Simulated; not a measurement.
# K3Co: a trial structure relaxed

Aim: relax K3Co from this start, Cu3Au (L1_2) type (Pm-3m, No. 221), and see where it ends.

Computed with an electronic-structure code (DFT PBE, scalar-relativistic, plane waves, PAW, unless a step's input says otherwise).

1 further run of the same task is left out (it didn't finish).

## Step 1: The starting structure

The structure is cubic, space group Pm-3m (No. 221). Conventional cell: a = 4.894 Å, b = 4.894 Å, c = 4.894 Å, α = 90.00°, β = 90.00°, γ = 90.00°. Around K (site symmetry 4/mmm) lie 8 K at 3.46 Å and 4 Co at 3.46 Å. Co (site symmetry m-3m) has 12 K at 3.46 Å as nearest neighbours.

Coordinates:

```
K Co
1.0
     4.89439    0.00000    0.00000
     0.00000    4.89439    0.00000
     0.00000    0.00000    4.89439
K Co
3 1
Cartesian
  0.0000 2.4472 2.4472
  2.4472 0.0000 2.4472
  2.4472 2.4472 0.0000
  0.0000 0.0000 0.0000
```

## Step 2: Probe: one point at the start

The input, input.yaml:

```yaml
crystal:
  lattice:
    - [4.894389669, 0.0, 0.0]
    - [0.0, 4.894389669, 0.0]
    - [0.0, 0.0, 4.894389669]
  atoms:
    - { symbol: K, position: [0.0, 0.5, 0.5] }
    - { symbol: K, position: [0.5, 0.0, 0.5] }
    - { symbol: K, position: [0.5, 0.5, 0.0] }
    - { symbol: Co, position: [0.0, 0.0, 0.0], spin: 3.0 }
basis:
  ecutwfc: 420
kpoints:
  mp_grid: { grid: [4, 4, 4] }
hamiltonian:
  xc: pbe
scf:
  occupations: { method: gaussian, width: 0.1 }
  lower_state_search: "off"
output:
  forces: true
  stress: true
  eigenvalues: true
  populations: true
magnetization:
  spin_polarized: true
```

Command:

```sh
dft run input.yaml --threads 1 --pin off --max-ram 2560MiB --backend cpu --events-out ev --progress --plain --runs-dir out
```

The program printed, cut to the lines that bear on the results:

```text
[...]
SCF converged after 22 iterations
an eigenvalue changed by more than its tolerance at an iteration that met the thresholds in force, so the SCF went on 1 time: the last check found none over its tolerance
Magnetization: 1.8150 μB (22.9075 up, 21.0925 down)
Absolute magnetization: 2.2580 μB (∫|ρ↑−ρ↓|, with the PAW one-centre terms)
Spin contamination: 0.1644 ħ² per cell (⟨S²⟩ above its minimum at these occupations)
Per-site moments (μB) at R_I (Å): [(0.017453167138116992, 1.4276031514467038), (0.0174531671381173, 1.4276031514467038), (0.01745316713811692, 1.4276031514467038), (1.7137295421543417, 1.4276031514467038)]
Free energy (F): -9735.272124 eV
[...]
E sigma→0 (E₀):  -9735.242059 eV
Entropy (-TS):   -0.060130 eV (-15.032 meV/atom)
Fermi energy:    6.891025 eV
[...]
--- Forces (eV/Å), atoms counted from 1 ---
  atom   1  K      0.00000000    -0.00000000    -0.00000000
  atom   2  K      0.00000000    -0.00000000    -0.00000000
  atom   3  K      0.00000000    -0.00000000    -0.00000000
  atom   4  Co    -0.00000000    -0.00000000    -0.00000000
[...]
--- Stress (GPa, compression-positive) ---
        6.058480       0.000000       0.000000
       -0.000000       6.058480       0.000000
        0.000000       0.000000       6.058480
  P = ⅓ Tr σ = 6.0585 GPa (60.585 kbar)
--- Band table (eV; the first three rows and the last of 20) ---
[...]
--- Löwdin populations: 4 sites ---
  site symbol       q [e]    m [muB]
     0      K      8.6911    -0.0025
     1      K      8.6911    -0.0025
     2      K      8.6911    -0.0025
     3     Co     17.4037     1.8263
  spilling = 0.011885 (of n_electrons = 44.000000)
```

Wall time 4.5 s (1 thread of Intel Xeon 6975P-C (Granite Rapids), shared host); peak memory 0.42 GiB.

By site:

```tsv
atom	moment in the atom's sphere (μB)	Löwdin electrons
K1	0.02	8.69
K2	0.02	8.69
K3	0.02	8.69
Co4	1.71	17.40
```

The Löwdin counts miss 0.52 of the 44 electrons, which the atomic orbitals do not span, so they are no charges.

Read-out: pressure 6.1 GPa, largest force 0.00 eV/Å, gap on this mesh none (metal). With stress or forces this large, a rough relaxation on a coarse mesh goes ahead of the careful one.

## Step 3: A loose first relaxation

input.yaml: that of step 2 with these lines changed.

```diff
@@ -9,3 +9,3 @@
     - { symbol: K, position: [0.5, 0.5, 0.0] }
-    - { symbol: Co, position: [0.0, 0.0, 0.0], spin: 3.0 }
+    - { symbol: Co, position: [0.0, 0.0, 0.0], spin: 1.89 }
 basis:
@@ -26 +26,6 @@
   spin_polarized: true
+relax:
+  adjacent_minimum: "off"
+  f_tol: 0.04
+  max_steps: 70
+  cell: { stress_tol: 0.4 }
```

Command:

```sh
dft run input.yaml --threads 1 --pin off --max-ram 2560MiB --backend cpu --events-out ev --progress --plain --runs-dir out
```

The program printed:

```text
Warning: RAYON_NUM_THREADS=1 ignored (pool sized by the plan → 1); use --threads N
Engine: dft, x86_64-unknown-linux-gnu
Pseudopotentials: kind: paw
Pseudopotential: K, paw, valence charge 9, recommended cutoff 420 eV (normal), K.paw
Pseudopotential: Co, paw, valence charge 17, recommended cutoff 420 eV (normal), Co.paw
Functional definition: PBE
  parameter kappa = 0.804
  parameter beta = 0.06672455060314922
  exchange = pbe_x(kappa = kappa, mu = beta*pi^2/3)
  correlation = pbe_c(beta = beta)
Crystal: 4 atoms, lattice volume = 117.245 Å³
Basis set: ecut = 420 eV, 2301 PW (Γ), exchange–correlation on 72×72×72 points (8 copies of the dense FFT grid, shifted against one another)
Bands: 28, of which v1, the nominal top of the filled ones, is band 22 counted from 1 (21 counted from 0)
Symmetry: 48 space group operations
Space group: Pm-3m (ITA 221), of the structure as read, at distance tolerance 4.9e-5 Å
Magnetic group: BNS 221.92 (UNI 1594), of the structure as read, at distance tolerance 4.9e-5 Å
k-points: 10 of 64
Non-local potential: K, projectors of the file, l = 0: 3, l = 1: 2, l = 2: 2
Non-local potential: Co, projectors of the file, l = 0: 3, l = 1: 2, l = 2: 3, l = 3: 1
PAW form: soft (Blöchl's): semilocal exchange-correlation on the pseudo side does not see the compensation charge
PAW one-centre angular grid: K, 110 points (default); XC on 64 Gauss nodes
PAW one-centre angular grid: Co, 590 points (default); XC on 64 Gauss nodes
Initial density: superposition of atomic densities (chi_scale 0.1, normalization cell, long waves kept (reshape's long-wave potential 0.00 eV rms))
Starting moments: Σ|m| = 1.89 μB on 1 of 4 sites
Initial wavefunctions: pseudopotential atomic-orbital guess
Functional: x = pbe(κ = 0.804, μ = 0.2195149727645171), c = pbe(β = 0.06672455060314922)
SCF iter   1: F=—  HF=-9735.222059 eV  |F-HF|=—  |Δ(HF+E_count)|=         —  Δρ=2.93e-2 (↑1.22e-2 ↓2.93e-2)  dr2=1.55e0  dr2_m=1.64e-1  M=1.874 μB ∫|m|=2.201 μB  β_m=1.00  ethr=3.10e-3  ⟨swp⟩=6.3  Hψ=2436  notcnv=0
preconditioner: auto → Kerker (q_TF=auto, 2.317 Å⁻¹)  [metal: Δε(μ)=0.016 eV  Ē_g=11.431 eV  σ=0.100 eV  W_gap=0.09  n_scr=26 (ndim 8)  ℏωp=18.8 eV  f_vac=0.000  D(μ)=14.06/eV (n_scr^D=202)]
spin=Collinear: Kerker preconditioning applied to the charge; magnetization (m = ρ↑ − ρ↓) channel mixes plain (no charge-response kernel on spin).
SCF iter   2: F=—  HF=-9735.585275 eV  |F-HF|=—  |Δ(HF+E_count)|=   3.63e-1  Δρ=1.02e-1 (↑9.67e-3 ↓1.02e-1)  dr2=1.25e1  dr2_m=2.51e0  M=0.472 μB ∫|m|=1.153 μB  β_m=0.30  ethr=3.10e-3  ⟨swp⟩=2.0  Hψ=919  notcnv=0  defer=18
SCF iter   3: F=—  HF=-9735.211688 eV  |F-HF|=—  |Δ(HF+E_count)|=   3.74e-1  Δρ=2.27e-2 (↑5.20e-3 ↓2.27e-2)  dr2=8.07e-1  dr2_m=9.78e-2  M=1.207 μB ∫|m|=1.672 μB  β_m=0.30  ethr=3.10e-3  ⟨swp⟩=2.0  Hψ=796  notcnv=0  defer=13
SCF iter   4: F=—  HF=-9735.326542 eV  |F-HF|=—  |Δ(HF+E_count)|=   1.15e-1  Δρ=4.52e-2 (↑6.67e-3 ↓4.52e-2)  dr2=2.80e0  dr2_m=4.38e-1  M=1.862 μB ∫|m|=2.341 μB  β_m=1.00  ethr=1.83e-3  ⟨swp⟩=2.0  Hψ=889  notcnv=0  defer=18
SCF iter   5: F=—  HF=-9735.177572 eV  |F-HF|=—  |Δ(HF+E_count)|=   1.49e-1  Δρ=1.38e-2 (↑1.38e-2 ↓1.09e-2)  dr2=4.04e-2  dr2_m=1.50e-1  M=1.675 μB ∫|m|=2.129 μB  β_m=0.30  ethr=1.83e-3  ⟨swp⟩=2.0  Hψ=713  notcnv=0  defer=19
SCF iter   6: F=—  HF=-9735.261811 eV  |F-HF|=—  |Δ(HF+E_count)|=   8.42e-2  Δρ=2.05e-2 (↑8.15e-3 ↓2.05e-2)  dr2=1.49e-1  dr2_m=2.17e-1  M=1.580 μB ∫|m|=2.005 μB  β_m=0.30  ethr=9.17e-5  ⟨swp⟩=2.0  Hψ=913  notcnv=0  defer=19
SCF iter   7: F=—  HF=-9735.324774 eV  |F-HF|=—  |Δ(HF+E_count)|=   6.30e-2  Δρ=9.97e-3 (↑9.97e-3 ↓8.81e-3)  dr2=3.03e-1  dr2_m=2.00e-2  M=1.804 μB ∫|m|=2.240 μB  β_m=1.00  ethr=9.17e-5  ⟨swp⟩=2.0  Hψ=866  notcnv=0  defer=19
SCF iter   8: F=—  HF=-9735.370627 eV  |F-HF|=—  |Δ(HF+E_count)|=   4.59e-2  Δρ=6.06e-3 (↑6.06e-3 ↓3.67e-3)  dr2=8.52e-2  dr2_m=6.27e-3  M=1.816 μB ∫|m|=2.247 μB  β_m=0.30  ethr=9.17e-5  ⟨swp⟩=2.0  Hψ=949  notcnv=0  defer=17
SCF iter   9: F=—  HF=-9735.396872 eV  |F-HF|=—  |Δ(HF+E_count)|=   2.62e-2  Δρ=5.40e-3 (↑5.40e-3 ↓4.73e-3)  dr2=1.03e-1  dr2_m=3.40e-3  M=1.831 μB ∫|m|=2.267 μB  β_m=1.00  ethr=9.17e-5  ⟨swp⟩=1.1  Hψ=605  notcnv=0  defer=17
SCF iter  10: F=—  HF=-9735.413548 eV  |F-HF|=—  |Δ(HF+E_count)|=   1.67e-2  Δρ=4.45e-3 (↑4.45e-3 ↓4.31e-3)  dr2=7.53e-2  dr2_m=4.97e-4  M=1.838 μB ∫|m|=2.288 μB  β_m=0.30  ethr=9.17e-5  ⟨swp⟩=1.5  Hψ=567  notcnv=0  defer=17
SCF iter  11: F=—  HF=-9735.424920 eV  |F-HF|=—  |Δ(HF+E_count)|=   1.14e-2  Δρ=5.60e-3 (↑4.58e-3 ↓5.60e-3)  dr2=1.02e-1  dr2_m=5.29e-4  M=1.846 μB ∫|m|=2.303 μB  β_m=1.00  ethr=9.17e-5  ⟨swp⟩=1.0  Hψ=553  notcnv=0  defer=17
SCF iter  12: F=—  HF=-9735.427096 eV  |F-HF|=—  |Δ(HF+E_count)|=   2.18e-3  Δρ=2.29e-3 (↑2.29e-3 ↓8.47e-4)  dr2=3.44e-3  dr2_m=2.54e-3  M=1.826 μB ∫|m|=2.285 μB  β_m=0.30  ethr=9.17e-5  ⟨swp⟩=2.0  Hψ=618  notcnv=0  defer=17
SCF iter  13: F=—  HF=-9735.430498 eV  |F-HF|=—  |Δ(HF+E_count)|=   3.40e-3  Δρ=1.69e-3 (↑1.59e-3 ↓1.69e-3)  dr2=4.93e-4  dr2_m=2.58e-3  M=1.820 μB ∫|m|=2.280 μB  β_m=0.30  ethr=7.82e-6  ⟨swp⟩=1.5  Hψ=699  notcnv=0  defer=16
SCF iter  14: F=—  HF=-9735.433298 eV  |F-HF|=—  |Δ(HF+E_count)|=   2.80e-3  Δρ=2.36e-3 (↑8.48e-4 ↓2.36e-3)  dr2=3.30e-3  dr2_m=2.56e-3  M=1.814 μB ∫|m|=2.275 μB  β_m=0.30  ethr=1.12e-6  ⟨swp⟩=2.0  Hψ=823  notcnv=0  defer=16
SCF iter  15: F=—  HF=-9735.434374 eV  |F-HF|=—  |Δ(HF+E_count)|=   1.08e-3  Δρ=1.05e-3 (↑6.85e-4 ↓1.05e-3)  dr2=1.24e-4  dr2_m=7.88e-4  M=1.821 μB ∫|m|=2.285 μB  β_m=0.30  ethr=1.12e-6  ⟨swp⟩=2.0  Hψ=672  notcnv=0  defer=16
Mixer restart at iter 15: flushing history
spin-set hold released at iteration 15 (site moments' squared step at or under half its running peak, from the soft ceiling on): the magnetisation degrees of freedom join the quasi-Newton model from the next iteration; the mixer history was flushed
SCF iter  16: F=—  HF=-9735.435244 eV  |F-HF|=—  |Δ(HF+E_count)|=   8.70e-4  Δρ=6.33e-4 (↑5.88e-4 ↓6.33e-4)  dr2=3.41e-5  dr2_m=3.72e-4  M=1.824 μB ∫|m|=2.290 μB  β_m=0.65  ethr=2.82e-7  ⟨swp⟩=2.0  Hψ=847  notcnv=0  defer=16
SCF iter  17: F=—  HF=-9735.437015 eV  |F-HF|=—  |Δ(HF+E_count)|=   1.77e-3  Δρ=1.96e-3 (↑7.09e-4 ↓1.96e-3)  dr2=6.38e-3  dr2_m=4.49e-4  M=1.816 μB ∫|m|=2.290 μB  β_m=0.30  ethr=7.76e-8  ⟨swp⟩=3.0  Hψ=1078  notcnv=0  defer=16  recentre
SCF iter  18: F=—  HF=-9735.436524 eV  |F-HF|=—  |Δ(HF+E_count)|=   4.91e-4  Δρ=2.39e-4 (↑1.80e-4 ↓2.39e-4)  dr2=3.49e-5  dr2_m=3.11e-5  M=1.826 μB ∫|m|=2.301 μB  β_m=0.61  ethr=7.76e-8  ⟨swp⟩=3.0  Hψ=1066  notcnv=0  defer=16
SCF iter  19: F=—  HF=-9735.436755 eV  |F-HF|=—  |Δ(HF+E_count)|=   2.30e-4  Δρ=1.13e-4 (↑3.50e-5 ↓1.13e-4)  dr2=1.75e-5  dr2_m=3.09e-6  M=1.827 μB ∫|m|=2.310 μB  β_m=0.80  ethr=7.76e-8  ⟨swp⟩=2.1  Hψ=931  notcnv=0  defer=16
SCF iter  20: F=—  HF=-9735.436768 eV  |F-HF|=—  |Δ(HF+E_count)|=   1.33e-5  Δρ=1.81e-5 (↑1.54e-5 ↓1.81e-5)  dr2=1.98e-7  dr2_m=2.55e-7  M=1.826 μB ∫|m|=2.313 μB  β_m=0.90  ethr=3.98e-8  ⟨swp⟩=2.0  Hψ=737  notcnv=0  defer=16
SCF iter  21: F=—  HF=-9735.436772 eV  |F-HF|=—  |Δ(HF+E_count)|=   4.30e-6  Δρ=5.78e-5 (↑2.57e-5 ↓5.78e-5)  dr2=6.58e-6  dr2_m=3.66e-7  M=1.825 μB ∫|m|=2.314 μB  β_m=0.90  ethr=2.27e-10  ⟨swp⟩=9.3  Hψ=2620  notcnv=0
SCF iter  22: F=—  HF=-9735.436772 eV  |F-HF|=—  |Δ(HF+E_count)|=   2.95e-7  Δρ=8.80e-6 (↑3.75e-6 ↓8.80e-6)  dr2=1.23e-7  dr2_m=8.60e-9  M=1.825 μB ∫|m|=2.315 μB  β_m=0.95  ethr=4.51e-10  ⟨swp⟩=2.5  Hψ=1020  notcnv=0
SCF iter  23: F=-9735.436772 eV  HF=-9735.436772 eV  |F-HF|=4.04e-10  |Δ(HF+E_count)|=   1.54e-8  Δρ=8.57e-7 (↑7.82e-7 ↓8.57e-7)  dr2=3.64e-9  dr2_m=7.68e-11  M=1.825 μB ∫|m|=2.315 μB  ethr=2.27e-10  ⟨swp⟩=4.5  Hψ=1743  notcnv=0
SCF 1 converged in 23 iterations: F = -9735.436772 eV  dr2 = 3.64e-9
relax step   1: F+E_penalty+E_count = -9735.43677239 eV  Δ(F+E_penalty+E_count) = +0.000e0 eV  max|allowed force component| = 2.030e-29 eV/Å  Δτ_max = 0.0000 Å  P = +6.375 GPa  Ω = 117.245 Å³  (23 SCF iters, dr2 threshold 1.00e-7 eV, accepted)
[... from here on, the SCF cycles and remarks between the steps are left out ...]
relax step   2: F+E_penalty+E_count = -9735.97883480 eV  Δ(F+E_penalty+E_count) = -5.421e-1 eV  max|allowed force component| = 3.313e-29 eV/Å  Δτ_max = 0.0000 Å  P = +3.495 GPa  Ω = 135.313 Å³  energy of the carried Pulay correction = -2.071e-3 eV  (12 SCF iters, dr2 threshold 4.00e-7 eV, accepted)
relax step   3: F+E_penalty+E_count = -9736.26102670 eV  Δ(F+E_penalty+E_count) = -2.822e-1 eV  max|allowed force component| = 5.300e-30 eV/Å  Δτ_max = 0.0000 Å  P = +1.146 GPa  Ω = 155.069 Å³  energy of the carried Pulay correction = -4.023e-3 eV  (12 SCF iters, dr2 threshold 4.00e-7 eV, accepted)
relax step   4: F+E_penalty+E_count = -9736.29358042 eV  Δ(F+E_penalty+E_count) = -3.255e-2 eV  max|allowed force component| = 3.676e-30 eV/Å  Δτ_max = 0.0000 Å  P = -0.250 GPa  Ω = 166.939 Å³  energy of the carried Pulay correction = -5.068e-3 eV  (8 SCF iters, dr2 threshold 4.00e-7 eV, accepted)
relax step   5: F+E_penalty+E_count = -9736.40223437 eV  Δ(F+E_penalty+E_count) = -1.087e-1 eV  max|allowed force component| = 7.889e-30 eV/Å  Δτ_max = 0.0000 Å  P = +0.981 GPa  Ω = 166.939 Å³  stress off target by 9.81e-1 GPa  SCF on the basis re-selected at this cell (its energy is not comparable with the rows above)  (13 SCF iters)
relax step   6: F+E_penalty+E_count = -9736.44387566 eV  Δ(F+E_penalty+E_count) = -4.164e-2 eV  max|allowed force component| = 3.164e-30 eV/Å  Δτ_max = 0.0000 Å  P = +0.549 GPa  Ω = 175.997 Å³  energy of the carried Pulay correction = -1.172e-3 eV  (8 SCF iters, dr2 threshold 4.00e-7 eV, accepted)
relax step   7: F+E_penalty+E_count = -9736.46430556 eV  Δ(F+E_penalty+E_count) = -2.043e-2 eV  max|allowed force component| = 3.903e-30 eV/Å  Δτ_max = 0.0000 Å  P = +0.033 GPa  Ω = 188.989 Å³  energy of the carried Pulay correction = -3.853e-3 eV  (8 SCF iters, dr2 threshold 4.00e-7 eV, accepted)
relax step   8: F+E_penalty+E_count = -9736.46790853 eV  Δ(F+E_penalty+E_count) = -3.603e-3 eV  max|allowed force component| = 1.525e-29 eV/Å  Δτ_max = 0.0000 Å  P = +0.055 GPa  Ω = 188.989 Å³  stress off target by 5.46e-2 GPa  SCF on the basis re-selected at this cell (its energy is not comparable with the rows above)  (10 SCF iters)
basis re-selected at this cell: Δ(F+E_penalty+E_count) = -3.603e-3 eV, ΔP = +0.021 GPa vs the last step (what re-selecting the basis moved, of the pressure what is left beyond the Pulay correction that the steps carried, after the strain that the cell walked since its last selection, with what the two solves' SCF thresholds leave and, on support functions, any second-order correction that the steps lacked; it is no measure of the basis error at this ecutwfc). This SCF's stress stands 5.46e-2 GPa from its target on what of the cell is left free (relax.cell.stress_tol is 4.00e-1 GPa) and its largest allowed force component is 1.53e-29 eV/Å (relax.f_tol is 4.00e-2 eV/Å): within both
SCF converged after 10 iterations
Magnetization: 2.0272 μB (23.0136 up, 20.9864 down)
Absolute magnetization: 2.2511 μB (∫|ρ↑−ρ↓|, with the PAW one-centre terms)
Spin contamination: 0.0731 ħ² per cell (⟨S²⟩ above its minimum at these occupations)
Per-site moments (μB) at R_I (Å): [(-0.014206196603260229, 1.6738688725928001), (-0.014206196603260356, 1.6738688725928001), (-0.014206196603260009, 1.6738688725928001), (2.1127321325661534, 1.6738688725928001)]
Free energy (F): -9736.467909 eV
Harris-Foulkes:  -9736.467909 eV  (|F-HF|=4.62e-9)
Internal energy: -9736.455427 eV  (E = F + TS)
E sigma→0 (E₀):  -9736.461668 eV
Entropy (-TS):   -0.012482 eV (-3.120 meV/atom)
Fermi energy:    3.493130 eV
--- Per-component energies (eV) ---
  E_band       = -869.665362
  E_kinetic    = 1207.296662
  E_local      = -6905.345609  (includes V_loc(G=0)·N_el)
  E_nonlocal   = 507.348045
  E_hartree    = 2801.317480
  E_xc         = -556.397809
  E_vxc        = -688.801281  (∫ρ·V_xc dr)
  E_paw        = -3870.813382  (= ΣΔE_a)
  E_vpaw       = -592.798862  (= ΣTr[D̂ρ^β])
  E_aug_tail   = 0.000068  (compensation charges beyond the density's cutoff)
  E_ewald      = -2919.860883
  E_smearing   = -0.012482  (= −TS)
  E_closure    = -0.000000  (closes the sum)
  Σ components = -9736.467909   (vs F -9736.467909, Δ=0.00e0)
--- Forces (eV/Å), atoms counted from 1 ---
  atom   1  K     -0.00000000     0.00000000    -0.00000000
  atom   2  K      0.00000000     0.00000000     0.00000000
  atom   3  K      0.00000000     0.00000000     0.00000000
  atom   4  Co    -0.00000000    -0.00000000    -0.00000000
  max |Σ_I F_I| component: 2.98e-29 eV/Å
--- Stress (GPa, compression-positive) ---
        0.054648      -0.000000      -0.000000
       -0.000000       0.054648       0.000000
       -0.000000       0.000000       0.054648
  P = ⅓ Tr σ = 0.0546 GPa (0.546 kbar)
--- Band table (eV; the first three rows and the last of 20) ---
  k-point 0 ↑: bands = ["-92.1904", "-55.5125", "-55.5125", "-55.5125", "-28.4526", "-28.4255", "-28.4255", "-12.0402", "-12.0402", "-12.0402", "-11.8971", "-11.8971", "-11.8971", "-11.8534", "-11.8534", "-11.8534", "0.2688", "0.8247", "0.8247", "1.8242", "1.8242", "1.8242", "3.4190", "5.2255", "5.2255", "5.2255", "5.3960", "5.3960"]
[... 3 lines left out ...]
--- Relaxed structure (6 steps of the walk, 6 accepted, 2 SCFs on fresh bases) ---
  F+E_penalty+E_count = -9736.46790853 eV   max|allowed force component| = 1.525e-29 eV/Å   (the final SCF, on the basis selected at the relaxed cell)
  cell:  # Å, volume = 188.9894 Å³
    - [5.738686209102788, -3.4669246720252e-33, 5.3926038442842604e-33]
    - [-2.5077212817530017e-37, 5.738686209102788, 2.5679065925163143e-34]
    - [4.365441207277735e-33, 2.5679065925163143e-34, 5.738686209102788]
  atoms:
    - { symbol: K, position: [-1.418230459227475e-34, 0.5, 0.5] }
    - { symbol: K, position: [0.5, -1.229679588921587e-35, 0.5] }
    - { symbol: K, position: [0.5, 0.5, -1.9674873422767864e-35] }
    - { symbol: Co, position: [-4.09893196258547e-36, 4.098931963072949e-36, 6.558291140972338e-36] }
--- Löwdin populations: 4 sites ---
  site symbol       q [e]    m [muB]
     0      K      8.7962    -0.0237
     1      K      8.7962    -0.0237
     2      K      8.7962    -0.0237
     3     Co     17.2919     2.1335
  spilling = 0.007264 (of n_electrons = 44.000000)
```

Wall time 30 s (1 thread of Intel Xeon 6975P-C (Granite Rapids), shared host); peak memory 0.52 GiB.

Relaxation path:

| step | energy from step 1 (eV/cell) | largest force component (eV/Å) | pressure (GPa) | volume (Å³) |
| --- | --- | --- | --- | --- |
| 1 | 0.0000 | 0.0000 | 6.38 | 117.25 |
| 2 | -0.5421 | 0.0000 | 3.50 | 135.31 |
| 3 | -0.8243 | 0.0000 | 1.15 | 155.07 |
| 4 | -0.8568 | 0.0000 | -0.25 | 166.94 |
| 5 | -0.9655 | 0.0000 | 0.98 | 166.94 |
| 6 | -1.0071 | 0.0000 | 0.55 | 176.00 |
| 7 | -1.0275 | 0.0000 | 0.03 | 188.99 |
| 8 | -1.0311 | 0.0000 | 0.05 | 188.99 |

Step 1 is the start. Steps 5, 8 each repeat the geometry before them on a plane-wave basis chosen anew, so the energy can jump there without any move.

|  | before | after | change |
| --- | --- | --- | --- |
| a (Å) | 4.894 | 5.739 | +17.3 % |
| b (Å) | 4.894 | 5.739 | +17.3 % |
| c (Å) | 4.894 | 5.739 | +17.3 % |
| volume (Å³/atom) | 29.31 | 47.25 | +61.2 % |
| shortest distance (Å) | 3.461 | 4.058 | +17.3 % |
| space group (0.01 Å) | Pm-3m | Pm-3m | same |

The run keeps the 48 symmetry operations of the start, so it could not have lowered the symmetry.

By site:

```tsv
atom	moment in the atom's sphere (μB)	Löwdin electrons
K1	-0.01	8.80
K2	-0.01	8.80
K3	-0.01	8.80
Co4	2.11	17.29
```

The Löwdin counts miss 0.32 of the 44 electrons, which the atomic orbitals do not span, so they are no charges.

(Continued in part 2 of 2.)
